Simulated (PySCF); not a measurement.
# CH6GeNOP: core binding energies at several levels of theory, part 2 of 3

PySCF 2.14.0. Atoms count from 0. The steps go on from the part before.

## Step 6: X-ray photoelectron lines: PBE, X2C

Job settings and geometry (Å):

```
{"job": {"kind": "xps", "xc": "PBE"}, "charge": 0, "multiplicity": 1}
O      1.277432    -1.175287    -1.038932
C      1.822329    -0.412410    -0.268340
N      1.172132     0.597042     0.354873
Ge    -0.660507     0.785336     0.014102
P     -1.735637    -1.147090     0.701382
H      2.907551    -0.490177    -0.017220
H      1.686261     1.171880     1.012719
H     -0.836737     1.144847    -1.468960
H     -1.068362     1.965439     0.917252
H     -1.505451    -1.815305    -0.536167
H     -3.020398    -0.650057     0.313963
```

With the program's defaults for keys left out, this is: delta-SCF UKS PBE, pcX-2 on the ionised atom, pcseg-1 elsewhere, spin-free X2C.

Log:

```text
ground state, core basis on atom 0 (O), 148 functions
  cycle   1  E = -2607.06895716  |g| = 9.24e-01
  cycle   2  E = -2604.85716069  |g| = 2.94e+00
  cycle   3  E = -2607.17392491  |g| = 4.95e-01
  cycle   4  E = -2607.21037176  |g| = 3.37e-01
  cycle   5  E = -2607.23399293  |g| = 5.55e-02
  cycle   6  E = -2607.23479588  |g| = 2.41e-02
  cycle   7  E = -2607.23499882  |g| = 4.39e-03
  cycle   8  E = -2607.23500446  |g| = 1.27e-03
  cycle   9  E = -2607.23500560  |g| = 3.85e-04
  E(ground) = -2607.23918842 Eh
hole in O 1s of atom 0
  cycle   1  E = -2586.69426053  |g| = 2.25e+00
  cycle   2  E = -2585.42603777  |g| = 2.55e+00
  cycle   3  E = -2587.28554798  |g| = 6.38e-01
  cycle   4  E = -2587.28586008  |g| = 6.56e-01
  cycle   5  E = -2587.51882163  |g| = 1.54e-01
  cycle   6  E = -2587.52288645  |g| = 1.20e-01
  cycle   7  E = -2587.53051266  |g| = 1.16e-02
  cycle   8  E = -2587.53057181  |g| = 4.96e-03
  cycle   9  E = -2587.53059080  |g| = 8.06e-04
  cycle  10  E = -2587.53059167  |g| = 3.38e-04
  E(ion) = -2587.53477533 Eh   <S^2> = 0.7577   hole on atom = 1.000   binding energy = 536.184 eV
ground state, core basis on atom 1 (C), 148 functions
  cycle   1  E = -2607.21101189  |g| = 9.17e-02
  cycle   2  E = -2607.20646280  |g| = 1.63e-01
  cycle   3  E = -2607.21091434  |g| = 5.94e-02
  cycle   4  E = -2607.21147204  |g| = 2.74e-02
  cycle   5  E = -2607.21164350  |g| = 2.93e-03
  cycle   6  E = -2607.21164515  |g| = 3.73e-04
  E(ground) = -2607.21594536 Eh
hole in C 1s of atom 1
  cycle   1  E = -2595.91132816  |g| = 1.52e+00
  cycle   2  E = -2593.40445131  |g| = 2.52e+00
  cycle   3  E = -2596.17484117  |g| = 6.50e-01
  cycle   4  E = -2595.52014138  |g| = 1.01e+00
  cycle   5  E = -2596.41602978  |g| = 2.59e-01
  cycle   6  E = -2596.35948723  |g| = 4.61e-01
  cycle   7  E = -2596.45767667  |g| = 5.56e-02
  cycle   8  E = -2596.45979028  |g| = 1.93e-02
  cycle   9  E = -2596.46006632  |g| = 3.56e-03
  cycle  10  E = -2596.46007479  |g| = 1.48e-03
  cycle  11  E = -2596.46007655  |g| = 4.51e-04
  E(ion) = -2596.46437852 Eh   <S^2> = 0.7744   hole on atom = 1.000   binding energy = 292.565 eV
ground state, core basis on atom 2 (N), 148 functions
  cycle   1  E = -2607.22062157  |g| = 9.34e-02
  cycle   2  E = -2607.21959569  |g| = 7.46e-02
  cycle   3  E = -2607.21872490  |g| = 9.88e-02
  cycle   4  E = -2607.22067900  |g| = 2.52e-02
  cycle   5  E = -2607.22080557  |g| = 1.01e-03
  cycle   6  E = -2607.22080518  |g| = 3.91e-04
  E(ground) = -2607.22478882 Eh
hole in N 1s of atom 2
  cycle   1  E = -2591.64492652  |g| = 1.89e+00
  cycle   2  E = -2587.42585840  |g| = 3.27e+00
  cycle   3  E = -2591.82123869  |g| = 1.01e+00
  cycle   4  E = -2591.94563876  |g| = 1.00e+00
  cycle   5  E = -2592.31634712  |g| = 2.64e-01
  cycle   6  E = -2592.35276935  |g| = 9.18e-02
  cycle   7  E = -2592.35849865  |g| = 2.57e-02
  cycle   8  E = -2592.35896416  |g| = 6.10e-03
  cycle   9  E = -2592.35898886  |g| = 1.98e-03
  cycle  10  E = -2592.35898938  |g| = 4.88e-04
  E(ion) = -2592.36283151 Eh   <S^2> = 0.7595   hole on atom = 1.000   binding energy = 404.414 eV
ground state, core basis on atom 4 (P), 159 functions
  cycle   1  E = -2607.30194465  |g| = 3.11e-01
  cycle   2  E = -2607.30104246  |g| = 8.22e-02
  cycle   3  E = -2607.29428966  |g| = 1.92e-01
  cycle   4  E = -2607.30213667  |g| = 2.98e-02
  cycle   5  E = -2607.30228485  |g| = 1.09e-02
  cycle   6  E = -2607.30230838  |g| = 1.40e-03
  cycle   7  E = -2607.30230984  |g| = 3.07e-04
  E(ground) = -2607.30662074 Eh
hole in P 1s of atom 4
  cycle   1  E = -2527.27444622  |g| = 4.79e+00
  cycle   2  E = -2522.61839979  |g| = 3.33e+00
  cycle   3  E = -2508.33419090  |g| = 4.22e+00
  cycle   4  E = -2527.86946592  |g| = 1.07e+00
  cycle   5  E = -2527.63570875  |g| = 1.38e+00
  cycle   6  E = -2528.33069791  |g| = 4.59e-01
  cycle   7  E = -2528.41404960  |g| = 1.92e-01
  cycle   8  E = -2528.42934519  |g| = 6.92e-02
  cycle   9  E = -2528.43193014  |g| = 1.53e-02
  cycle  10  E = -2528.43205978  |g| = 3.02e-03
  cycle  11  E = -2528.43206702  |g| = 1.11e-03
  cycle  12  E = -2528.43206719  |g| = 2.87e-04
  E(ion) = -2528.43640284 Eh   <S^2> = 0.7515   hole on atom = 1.000   binding energy = 2146.168 eV
hole in P 2p of atom 4
  cycle   1  E = -2601.92304818  |g| = 1.37e+00
  cycle   2  E = -2597.75716938  |g| = 2.53e+00
  cycle   3  E = -2600.03181986  |g| = 1.74e+00
  cycle   4  E = -2602.24771389  |g| = 3.99e-01
  cycle   5  E = -2602.18374009  |g| = 5.60e-01
  cycle   6  E = -2602.30331968  |g| = 1.36e-01
  cycle   7  E = -2602.31049282  |g| = 5.65e-02
  cycle   8  E = -2602.31186394  |g| = 9.87e-03
  cycle   9  E = -2602.31191874  |g| = 2.15e-03
  cycle  10  E = -2602.31192199  |g| = 5.39e-04
  cycle  11  E = -2602.31192258  |g| = 2.29e-04
  E(ion) = -2602.31620830 Eh   <S^2> = 0.7517   hole on atom = 1.002   binding energy = 135.796 eV
  2p3/2 = 135.570 eV   2p1/2 = 136.462 eV
```

Wall time 17 s (1 thread of Arm Neoverse V2, shared host); peak memory 0.54 GiB.

Binding energies by hole, beside the orbital energy of the ground state; the difference holds orbital relaxation and, for a density functional, its self-interaction error:

```
     hole  stands for                   environment  ΔSCF (eV; 2p as the shell's mean)  −ε (eV)   ⟨S²⟩
O1s on O0          O0    amide-type carbonyl oxygen                             536.18    509.9  0.758
C1s on C1          C1         amide carbonyl carbon                             292.57    271.6  0.774
N1s on N2          N2           amide-type nitrogen                             404.41    381.4  0.759
P1s on P4          P4  phosphorus bonded to Ge, 2 H                            2146.17   2081.5  0.751
P2p on P4          P4  phosphorus bonded to Ge, 2 H                             135.87    122.9  0.752
```

With the spin-orbit splitting: P4 2p3/2 135.57, 2p1/2 136.46 eV. The table gives each 2p level as the mean over the whole 2p shell (two parts 2p3/2, one part 2p1/2), which differs a little from the single hole in the log.

## Step 7: X-ray photoelectron lines: HF, X2C

Settings changed since step 6:

```diff
@@ -1,2 +1,2 @@
-{"job": {"kind": "xps", "xc": "PBE"}, "charge": 0, "multiplicity": 1}
+{"job": {"kind": "xps", "xc": "HF"}, "charge": 0, "multiplicity": 1}
 O      1.277432    -1.175287    -1.038932
```

Method: delta-SCF UKS HF, pcX-2 on the ionised atom, pcseg-1 elsewhere, spin-free X2C.

Log:

```text
ground state, core basis on atom 0 (O), 148 functions
  cycle   1  E = -2604.42132258  |g| = 7.61e-01
  cycle   2  E = -2604.49822320  |g| = 6.18e-01
  cycle   3  E = -2604.56496590  |g| = 6.91e-02
  cycle   4  E = -2604.56708516  |g| = 2.55e-02
  cycle   5  E = -2604.56737281  |g| = 8.31e-03
  cycle   6  E = -2604.56742388  |g| = 4.28e-03
  cycle   7  E = -2604.56743686  |g| = 1.53e-03
  cycle   8  E = -2604.56743844  |g| = 4.74e-04
  E(ground) = -2604.56743844 Eh
hole in O 1s of atom 0
  cycle   1  E = -2584.02199684  |g| = 2.20e+00
  cycle   2  E = -2584.53947493  |g| = 1.19e+00
  cycle   3  E = -2584.84661560  |g| = 1.21e-01
  cycle   4  E = -2584.85180734  |g| = 4.35e-02
  cycle   5  E = -2584.85274900  |g| = 1.68e-02
  cycle   6  E = -2584.85308320  |g| = 7.30e-03
  cycle   7  E = -2584.85314122  |g| = 2.92e-03
  cycle   8  E = -2584.85316190  |g| = 1.96e-03
  cycle   9  E = -2584.85317776  |g| = 1.54e-03
  cycle  10  E = -2584.85319573  |g| = 1.14e-03
  cycle  11  E = -2584.85321303  |g| = 4.59e-04
  E(ion) = -2584.85321303 Eh   <S^2> = 0.7744   hole on atom = 1.000   binding energy = 536.451 eV
ground state, core basis on atom 1 (C), 148 functions
  cycle   1  E = -2604.54364421  |g| = 4.36e-02
  cycle   2  E = -2604.54382736  |g| = 2.76e-02
  cycle   3  E = -2604.54395928  |g| = 4.55e-03
  cycle   4  E = -2604.54396394  |g| = 8.70e-04
  cycle   5  E = -2604.54396415  |g| = 3.01e-04
  E(ground) = -2604.54396415 Eh
hole in C 1s of atom 1
  cycle   1  E = -2593.18392144  |g| = 1.48e+00
  cycle   2  E = -2593.43871299  |g| = 9.11e-01
  cycle   3  E = -2593.69851536  |g| = 1.94e-01
  cycle   4  E = -2593.71207337  |g| = 6.05e-02
  cycle   5  E = -2593.71391324  |g| = 2.39e-02
  cycle   6  E = -2593.71477189  |g| = 1.91e-02
  cycle   7  E = -2593.71557031  |g| = 1.52e-02
  cycle   8  E = -2593.71652712  |g| = 1.55e-02
  cycle   9  E = -2593.71608732  |g| = 1.47e-02
  cycle  10  E = -2593.71497168  |g| = 8.96e-03
  cycle  11  E = -2593.71500137  |g| = 5.45e-03
  cycle  12  E = -2593.71508349  |g| = 2.54e-03
  cycle  13  E = -2593.71511193  |g| = 1.09e-03
  cycle  14  E = -2593.71511484  |g| = 4.55e-04
  E(ion) = -2593.71511484 Eh   <S^2> = 0.8350   hole on atom = 1.000   binding energy = 294.668 eV
ground state, core basis on atom 2 (N), 148 functions
  cycle   1  E = -2604.55400984  |g| = 3.46e-02
  cycle   2  E = -2604.55414050  |g| = 9.03e-03
  cycle   3  E = -2604.55415354  |g| = 5.41e-03
  cycle   4  E = -2604.55415921  |g| = 7.21e-04
  cycle   5  E = -2604.55415938  |g| = 3.13e-04
  E(ground) = -2604.55415938 Eh
hole in N 1s of atom 2
  cycle   1  E = -2588.96367480  |g| = 1.85e+00
  cycle   2  E = -2589.34094293  |g| = 1.09e+00
  cycle   3  E = -2589.66463572  |g| = 1.53e-01
  cycle   4  E = -2589.67194926  |g| = 6.87e-02
  cycle   5  E = -2589.67380634  |g| = 1.75e-02
  cycle   6  E = -2589.67421459  |g| = 7.99e-03
  cycle   7  E = -2589.67432178  |g| = 3.11e-03
  cycle   8  E = -2589.67434219  |g| = 1.83e-03
  cycle   9  E = -2589.67435262  |g| = 1.52e-03
  cycle  10  E = -2589.67436326  |g| = 1.38e-03
  cycle  11  E = -2589.67438770  |g| = 1.02e-03
  cycle  12  E = -2589.67441032  |g| = 5.26e-04
  cycle  13  E = -2589.67441263  |g| = 1.58e-04
  E(ion) = -2589.67441263 Eh   <S^2> = 0.7848   hole on atom = 1.000   binding energy = 404.899 eV
ground state, core basis on atom 4 (P), 159 functions
  cycle   1  E = -2604.63349017  |g| = 8.67e-02
  cycle   2  E = -2604.63371593  |g| = 1.60e-02
  cycle   3  E = -2604.63374787  |g| = 9.70e-03
  cycle   4  E = -2604.63376739  |g| = 1.26e-03
  cycle   5  E = -2604.63376791  |g| = 5.34e-04
  cycle   6  E = -2604.63376803  |g| = 1.38e-04
  E(ground) = -2604.63376803 Eh
hole in P 1s of atom 4
  cycle   1  E = -2524.46951307  |g| = 4.68e+00
  cycle   2  E = -2525.46136640  |g| = 1.08e+00
  cycle   3  E = -2525.58885138  |g| = 1.09e-01
  cycle   4  E = -2525.59230121  |g| = 2.09e-02
  cycle   5  E = -2525.59251201  |g| = 6.84e-03
  cycle   6  E = -2525.59255265  |g| = 3.66e-03
  cycle   7  E = -2525.59257213  |g| = 1.99e-03
  cycle   8  E = -2525.59258262  |g| = 1.14e-03
  cycle   9  E = -2525.59258629  |g| = 5.44e-04
  cycle  10  E = -2525.59258728  |g| = 1.68e-04
  E(ion) = -2525.59258728 Eh   <S^2> = 0.7554   hole on atom = 1.000   binding energy = 2150.820 eV
hole in P 2p of atom 4
  cycle   1  E = -2599.25485937  |g| = 1.34e+00
  cycle   2  E = -2599.58635116  |g| = 4.79e-01
  cycle   3  E = -2599.63258715  |g| = 2.90e-02
  cycle   4  E = -2599.63318222  |g| = 1.28e-02
  cycle   5  E = -2599.63331958  |g| = 6.82e-03
  cycle   6  E = -2599.63337951  |g| = 3.63e-03
  cycle   7  E = -2599.63340659  |g| = 1.95e-03
  cycle   8  E = -2599.63341662  |g| = 1.10e-03
  cycle   9  E = -2599.63341994  |g| = 5.00e-04
  cycle  10  E = -2599.63342072  |g| = 1.47e-04
  E(ion) = -2599.63342072 Eh   <S^2> = 0.7614   hole on atom = 1.002   binding energy = 136.066 eV
  2p3/2 = 135.795 eV   2p1/2 = 136.647 eV
```

Run time: 26 s. Hardware: 1 thread of Arm Neoverse V2, shared host; peak memory 0.61 GiB.

Binding energies by hole, beside the orbital energy of the ground state; the difference holds orbital relaxation and, for a density functional, its self-interaction error:

```
     hole  stands for                   environment  ΔSCF (eV; 2p as the shell's mean)  −ε (eV)   ⟨S²⟩
O1s on O0          O0    amide-type carbonyl oxygen                             536.45    559.1  0.774
C1s on C1          C1         amide carbonyl carbon                             294.67    309.1  0.835
N1s on N2          N2           amide-type nitrogen                             404.90    424.2  0.785
P1s on P4          P4  phosphorus bonded to Ge, 2 H                            2150.82   2181.4  0.755
P2p on P4          P4  phosphorus bonded to Ge, 2 H                             136.08    146.4  0.761
```

With the spin-orbit splitting: P4 2p3/2 135.79, 2p1/2 136.65 eV. The table gives each 2p level as the mean over the whole 2p shell (two parts 2p3/2, one part 2p1/2), which differs a little from the single hole in the log.

## Step 8: X-ray photoelectron lines: SCAN, X2C

Settings changed since step 7:

```diff
@@ -1,2 +1,2 @@
-{"job": {"kind": "xps", "xc": "HF"}, "charge": 0, "multiplicity": 1}
+{"job": {"kind": "xps", "basis": "pcX-1"}, "charge": 0, "multiplicity": 1}
 O      1.277432    -1.175287    -1.038932
```

Level: delta-SCF UKS SCAN, pcX-1 on the ionised atom, pcseg-1 elsewhere, spin-free X2C.

Log:

```text
ground state, core basis on atom 0 (O), 127 functions
  cycle   1  E = -2607.60473979  |g| = 8.77e-01
  cycle   2  E = -2606.29055320  |g| = 2.48e+00
  cycle   3  E = -2607.71985997  |g| = 3.62e-01
  cycle   4  E = -2607.74138944  |g| = 2.24e-01
  cycle   5  E = -2607.75254812  |g| = 3.22e-02
  cycle   6  E = -2607.75281335  |g| = 1.37e-02
  cycle   7  E = -2607.75287264  |g| = 3.47e-03
  cycle   8  E = -2607.75287942  |g| = 1.05e-03
  cycle   9  E = -2607.75288051  |g| = 2.84e-04
  E(ground) = -2607.91310567 Eh
hole in O 1s of atom 0
  cycle   1  E = -2587.18382157  |g| = 2.22e+00
  cycle   2  E = -2586.47206351  |g| = 2.23e+00
  cycle   3  E = -2587.82802735  |g| = 5.99e-01
  cycle   4  E = -2587.83486817  |g| = 5.91e-01
  cycle   5  E = -2588.00061868  |g| = 1.16e-01
  cycle   6  E = -2588.00671750  |g| = 5.04e-02
  cycle   7  E = -2588.00838341  |g| = 6.91e-03
  cycle   8  E = -2588.00840588  |g| = 3.56e-03
  cycle   9  E = -2588.00842246  |g| = 1.32e-03
  cycle  10  E = -2588.00842404  |g| = 8.39e-04
  cycle  11  E = -2588.00842696  |g| = 4.98e-04
  E(ion) = -2588.17090842 Eh   <S^2> = 0.7647   hole on atom = 1.000   binding energy = 537.213 eV
ground state, core basis on atom 1 (C), 127 functions
  cycle   1  E = -2607.74956903  |g| = 3.57e-02
  cycle   2  E = -2607.74931383  |g| = 4.56e-02
  cycle   3  E = -2607.74976086  |g| = 1.55e-02
  cycle   4  E = -2607.74980523  |g| = 7.29e-03
  cycle   5  E = -2607.74981655  |g| = 1.48e-03
  cycle   6  E = -2607.74981892  |g| = 2.98e-04
  E(ground) = -2607.91284000 Eh
hole in C 1s of atom 1
  cycle   1  E = -2596.40453061  |g| = 1.50e+00
  cycle   2  E = -2594.32557980  |g| = 2.25e+00
  cycle   3  E = -2596.67145465  |g| = 6.54e-01
  cycle   4  E = -2596.75673483  |g| = 5.41e-01
  cycle   5  E = -2596.89620802  |g| = 3.40e-01
  cycle   6  E = -2596.92713094  |g| = 2.24e-01
  cycle   7  E = -2596.95397276  |g| = 4.68e-02
  cycle   8  E = -2596.95507656  |g| = 1.56e-02
  cycle   9  E = -2596.95523009  |g| = 5.01e-03
  cycle  10  E = -2596.95526118  |g| = 2.16e-03
  cycle  11  E = -2596.95526652  |g| = 1.64e-03
  cycle  12  E = -2596.95527697  |g| = 1.23e-03
  cycle  13  E = -2596.95528160  |g| = 7.98e-04
  cycle  14  E = -2596.95528568  |g| = 2.97e-04
  E(ion) = -2597.11678925 Eh   <S^2> = 0.7970   hole on atom = 1.000   binding energy = 293.776 eV
ground state, core basis on atom 2 (N), 127 functions
  cycle   1  E = -2607.75206166  |g| = 5.82e-02
  cycle   2  E = -2607.75078792  |g| = 9.40e-02
  cycle   3  E = -2607.75268720  |g| = 1.56e-02
  cycle   4  E = -2607.75272100  |g| = 1.00e-02
  cycle   5  E = -2607.75274169  |g| = 2.91e-03
  cycle   6  E = -2607.75274332  |g| = 3.00e-04
  E(ground) = -2607.91371614 Eh
hole in N 1s of atom 2
  cycle   1  E = -2592.14414508  |g| = 1.87e+00
  cycle   2  E = -2588.77191385  |g| = 2.91e+00
  cycle   3  E = -2592.39760858  |g| = 9.22e-01
  cycle   4  E = -2592.60254594  |g| = 7.83e-01
  cycle   5  E = -2592.82667776  |g| = 2.36e-01
  cycle   6  E = -2592.85344397  |g| = 7.00e-02
  cycle   7  E = -2592.85673698  |g| = 2.10e-02
  cycle   8  E = -2592.85703551  |g| = 5.12e-03
  cycle   9  E = -2592.85705211  |g| = 1.61e-03
  cycle  10  E = -2592.85705593  |g| = 5.42e-04
  cycle  11  E = -2592.85705700  |g| = 1.82e-04
  E(ion) = -2593.01691235 Eh   <S^2> = 0.7655   hole on atom = 1.000   binding energy = 405.363 eV
ground state, core basis on atom 4 (P), 139 functions
  cycle   1  E = -2607.86515674  |g| = 2.16e-01
  cycle   2  E = -2607.86387143  |g| = 8.54e-02
  cycle   3  E = -2607.86035259  |g| = 1.53e-01
  cycle   4  E = -2607.86558438  |g| = 2.98e-02
  cycle   5  E = -2607.86578987  |g| = 3.11e-03
  cycle   6  E = -2607.86579126  |g| = 1.88e-03
  cycle   7  E = -2607.86579299  |g| = 1.43e-04
  E(ground) = -2607.99808962 Eh
hole in P 1s of atom 4
  cycle   1  E = -2527.70434384  |g| = 4.71e+00
  cycle   2  E = -2525.35428662  |g| = 2.71e+00
  cycle   3  E = -2516.37688374  |g| = 3.41e+00
  cycle   4  E = -2528.56334709  |g| = 7.96e-01
  cycle   5  E = -2528.42865116  |g| = 1.00e+00
  cycle   6  E = -2528.82765201  |g| = 2.42e-01
  cycle   7  E = -2528.85076189  |g| = 1.01e-01
  cycle   8  E = -2528.85576514  |g| = 3.32e-02
  cycle   9  E = -2528.85624767  |g| = 1.21e-02
  cycle  10  E = -2528.85632619  |g| = 1.79e-03
  cycle  11  E = -2528.85632696  |g| = 8.15e-04
  cycle  12  E = -2528.85632565  |g| = 2.02e-04
  E(ion) = -2528.99033672 Eh   <S^2> = 0.7520   hole on atom = 1.000   binding energy = 2149.910 eV
hole in P 2p of atom 4
  cycle   1  E = -2602.43952678  |g| = 1.38e+00
  cycle   2  E = -2600.13341115  |g| = 1.88e+00
  cycle   3  E = -2602.07974122  |g| = 1.15e+00
  cycle   4  E = -2602.78192187  |g| = 2.52e-01
  cycle   5  E = -2602.78582609  |g| = 3.11e-01
  cycle   6  E = -2602.82949562  |g| = 4.69e-02
  cycle   7  E = -2602.83031842  |g| = 2.20e-02
  cycle   8  E = -2602.83060662  |g| = 4.68e-03
  cycle   9  E = -2602.83061600  |g| = 2.53e-03
  cycle  10  E = -2602.83061887  |g| = 7.06e-04
  cycle  11  E = -2602.83062114  |g| = 3.14e-04
  E(ion) = -2602.97431770 Eh   <S^2> = 0.7535   hole on atom = 1.002   binding energy = 136.704 eV
  2p3/2 = 136.479 eV   2p1/2 = 137.366 eV
```

Run time: 21 s. Hardware: 1 thread of Arm Neoverse V2, shared host; peak memory 0.51 GiB.

The holes in one table. −ε is the ground-state orbital energy:

```
     hole  stands for                   environment  ΔSCF (eV; 2p as the shell's mean)  −ε (eV)   ⟨S²⟩
O1s on O0          O0    amide-type carbonyl oxygen                             537.21    515.7  0.765
C1s on C1          C1         amide carbonyl carbon                             293.78    276.3  0.797
N1s on N2          N2           amide-type nitrogen                             405.36    386.6  0.766
P1s on P4          P4  phosphorus bonded to Ge, 2 H                            2149.91   2092.8  0.752
P2p on P4          P4  phosphorus bonded to Ge, 2 H                             136.77    125.8  0.753
```

With the spin-orbit splitting: P4 2p3/2 136.48, 2p1/2 137.37 eV. The table gives each 2p level as the mean over the whole 2p shell (two parts 2p3/2, one part 2p1/2), which differs a little from the single hole in the log.

(Part 2 of 3 ends here.)
